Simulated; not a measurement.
# TaTi4: one candidate of a structure search, part 3 of 3

Aim: relax a trial structure of TaTi4 and see where it ends.

DFT PBE, scalar-relativistic, plane waves, PAW. Earlier steps stand in the parts before.

### 5 Relaxation on the finer mesh

The end of the coarse run is made exact in the group found at a tolerance of 0.06 Å and reduced to its primitive cell.

input.yaml

```yaml
crystal:
  lattice:
    - [-2.9992616767, 2.9992616767, 2.9992616767]
    - [2.9992616767, -2.9992616767, 2.9992616767]
    - [2.9992616767, 2.9992616767, -2.9992616767]
  atoms:
    - { symbol: Ti, position: [0.5, 0.5, 0.5] }
    - { symbol: Ti, position: [0.0, 0.0, 0.5] }
    - { symbol: Ti, position: [0.0, 0.5, 0.0] }
    - { symbol: Ti, position: [0.5, 0.0, 0.0] }
    - { symbol: Ta, position: [0.0, 0.0, 0.0] }
basis:
  ecutwfc: 420
kpoints:
  mp_grid: { grid: [10, 10, 10] }
hamiltonian:
  xc: pbe
scf:
  occupations: { method: gaussian, width: 0.1 }
output:
  forces: true
  stress: true
  eigenvalues: true
  write_density: true
  write_potential: true
  elf: true
  volumetric_format: npy
relax:
  adjacent_minimum: "off"
  f_tol: 0.01
  max_steps: 80
  cell: { stress_tol: 0.05 }
```

Started as:

```
$ dft run input.yaml --threads 1 --pin off --max-ram 2560MiB --backend cpu --events-out ev --progress --plain --runs-dir out
```

Output, cut to the lines that bear on the results:

```text
Warning: RAYON_NUM_THREADS=1 ignored (pool sized by the plan → 1); use --threads N
[...]
Pseudopotentials: kind: paw
Pseudopotential: Ti, paw, valence charge 12, recommended cutoff 420 eV (normal), Ti.paw
Pseudopotential: Ta, paw, valence charge 13, recommended cutoff 420 eV (normal), Ta.paw
Functional definition: PBE
[...]
Crystal: 5 atoms, lattice volume = 107.920 Å³
[...]
  cell:  # Å, volume = 108.0613 Å³
    - [-3.000567429121101, 3.000567429121101, 3.000567429121101]
    - [3.000567429121101, -3.000567429121101, 3.000567429121101]
    - [3.000567429121101, 3.000567429121101, -3.000567429121101]
  atoms:
    - { symbol: Ti, position: [0.5, 0.5, 0.5] }
    - { symbol: Ti, position: [0.0, 0.0, 0.5] }
    - { symbol: Ti, position: [0.0, 0.5, 0.0] }
    - { symbol: Ti, position: [0.5, 0.0, 0.0] }
    - { symbol: Ta, position: [9.36446411923281e-37, 9.498242178078994e-36, 7.759127413078615e-36] }
```

Run time: 17 s. Hardware: 1 thread of Intel Xeon 6975P-C (Granite Rapids), shared host; peak memory 0.52 GiB.

Relaxation path:

| step | energy from step 1 (eV/cell) | largest force component (eV/Å) | pressure (GPa) | volume (Å³) |
| --- | --- | --- | --- | --- |
| 1 | 0.0000 | 0.0000 | 0.07 | 107.92 |
| 2 | 0.0000 | 0.0000 | -0.04 | 108.06 |
| 3 | 0.0000 | 0.0000 | -0.04 | 108.06 |

Step 1 is the start. Step 3 repeats the geometry before it on a plane-wave basis chosen anew for that cell, so its energy need not be comparable with the rows above.

Lengths and angles in the start's conventional setting:

|  | before | after | change |
| --- | --- | --- | --- |
| a (Å) | 5.999 | 6.001 | 0.0 % |
| b (Å) | 5.999 | 6.001 | 0.0 % |
| c (Å) | 5.999 | 6.001 | 0.0 % |
| volume (Å³/atom) | 21.58 | 21.61 | +0.1 % |
| shortest distance (Å) | 2.597 | 2.599 | 0.0 % |
| space group (0.01 Å) | Im-3m | Im-3m | same |

Forces and stress were held to the start's 48 operations: a distortion of lower symmetry was not tested.

The maps below are laid out on this run's own conventional cell (a, b, c = 6.001, 6.001, 6.001 Å).

Density in a lattice plane of the grid's cell (edges 6.00 and 6.00 Å, at 0.250 of the third edge), which holds Ti.

Ten even steps from '0' (0.08 e/Å³) to '9' (9.90 e/Å³):
```
000000000000000000000000
000000000000000000000000
000012321000000012321000
000137873100000137873100
000158985100000158985100
000137873100000137873100
000012321000000012321000
000000000000000000000000
000000000000000000000000
000000000000000000000000
000000000000000000000000
000000000000000000000000
000012321000000012321000
000137873100000137873100
000158985100000158985100
000137873100000137873100
000012321000000012321000
000000000000000000000000
000000000000000000000000
000000000000000000000000
```
Columns run along the first of these edges and rows up along the second, over one cell in 24 and 20 even steps from the bottom left corner. Atoms in the plane (fractional): Ti at (0.25, 0.25), Ti at (0.25, 0.75), Ti at (0.75, 0.75), Ti at (0.75, 0.25).

ELF in the same plane.

Ten even steps from ' ' (0.06) to '@' (0.66):
```
++++++++==----::::::--++**++--::::::----==++++++
**++--::..--==--..  ..--++--..  ..--==--..::--++
##++::::++%%@@%%**::  ::==::  ::**%%@@%%++::::++
##==::++@@##++##@@**::::==::::**@@##++##@@++::==
++----##@@--  --@@##----++----##@@--  --@@##----
==::::**@@##++##@@++::==##==::++@@##++##@@**::::
==::  ::**%%@@%%++::::++##++::::++%%@@%%**::  ::
++--..  ..--==--..::--++**++--::..--==--..  ..--
**++--::::::----==++++++++++++++==----::::::--++
##**++====++++**####**++==++**####**++++====++**
**++--::::::----==++++++++++++++==----::::::--++
++--..  ..--==--..::--++**++--::..--==--..  ..--
==::  ::**%%@@%%++::::++##++::::++%%@@%%**::  ::
==::::**@@##++##@@++::==##==::++@@##++##@@**::::
++----##@@--  --@@##----++----##@@--  --@@##----
##==::++@@##++##@@**::::==::::**@@##++##@@++::==
##++::::++%%@@%%**::  ::==::  ::**%%@@%%++::::++
**++--::..--==--..  ..--++--..  ..--==--..::--++
++++++++==----::::::--++**++--::::::----==++++++
==++**####**++++====++**##**++====++++**####**++
```
Columns run along the first of these edges and rows up along the second, over one cell in 24 and 20 even steps from the bottom left corner. Atoms in the plane (fractional): Ti at (0.25, 0.25), Ti at (0.25, 0.75), Ti at (0.75, 0.75), Ti at (0.75, 0.25).

Both are smooth fields of the valence electrons: close to the nuclei they are not physical.


### 6 A run with other settings

input.yaml

```yaml
crystal:
  lattice:
    - [-3.0005674291, 3.0005674291, 3.0005674291]
    - [3.0005674291, -3.0005674291, 3.0005674291]
    - [3.0005674291, 3.0005674291, -3.0005674291]
  atoms:
    - { symbol: Ti, position: [0.5, 0.5, 0.5] }
    - { symbol: Ti, position: [0.0, 0.0, 0.5] }
    - { symbol: Ti, position: [0.0, 0.5, 0.0] }
    - { symbol: Ti, position: [0.5, 0.0, 0.0] }
    - { symbol: Ta, position: [0.0, 0.0, 0.0] }
basis:
  ecutwfc: 420
kpoints:
  mp_grid: { grid: [10, 10, 10] }
hamiltonian:
  xc: pbe
scf:
  occupations: { method: gaussian, width: 0.1 }
  convergence: { dr2_threshold: 0.0 }
  max_iter: 60
output:
  forces: true
  eigenvalues: true
  stress: true
```

Started as:

```
$ dft run input.yaml --threads 1 --pin off --max-ram 2560MiB --backend cpu --events-out ev --progress --plain --runs-dir out
```

Output:

```text
Error: invalid value for `scf.convergence.dr2_threshold`: must be finite and > 0; got 0 eV
```

Run time: 0.02 s. Hardware: 1 thread of Intel Xeon 6975P-C (Granite Rapids), shared host; peak memory 0.039 GiB.

### 7 What went wrong

The run ended at the input check. Its message: «invalid value for `scf.convergence.dr2_threshold`: must be finite and > 0; got 0 eV»

In the input, scf.convergence.dr2_threshold is 0.0. The program checks this value's range before starting, and it fails the check.

The cure: delete scf.convergence.dr2_threshold (the default then holds).

### 8 What came out

The summary covers parts 1 to 3. Changes of volume or cell count from the first structure of part 1.

| quantity | value |
| --- | --- |
| symmetry at the end (tolerance 0.05 Å) | space group Im-3m (No. 229) |
| conventional cell | a = 6.001 Å, b = 6.001 Å, c = 6.001 Å, α = 90.00°, β = 90.00°, γ = 90.00° |
| volume | 21.61 Å³/atom |
| energy over the elements | +1.01 eV/atom |
| gap on the mesh | none (metal) |

**Reading.** The space group Im-3m (No. 229) is kept, and the volume per atom grows by 18.7 % from the first guess. The formation energy is positive, so the separate elements lie lower. No finished test with a distortion of lower symmetry is shown, so the end may be a saddle point. Spin-orbit coupling is left out for Ta. Other magnetic orders were not searched.
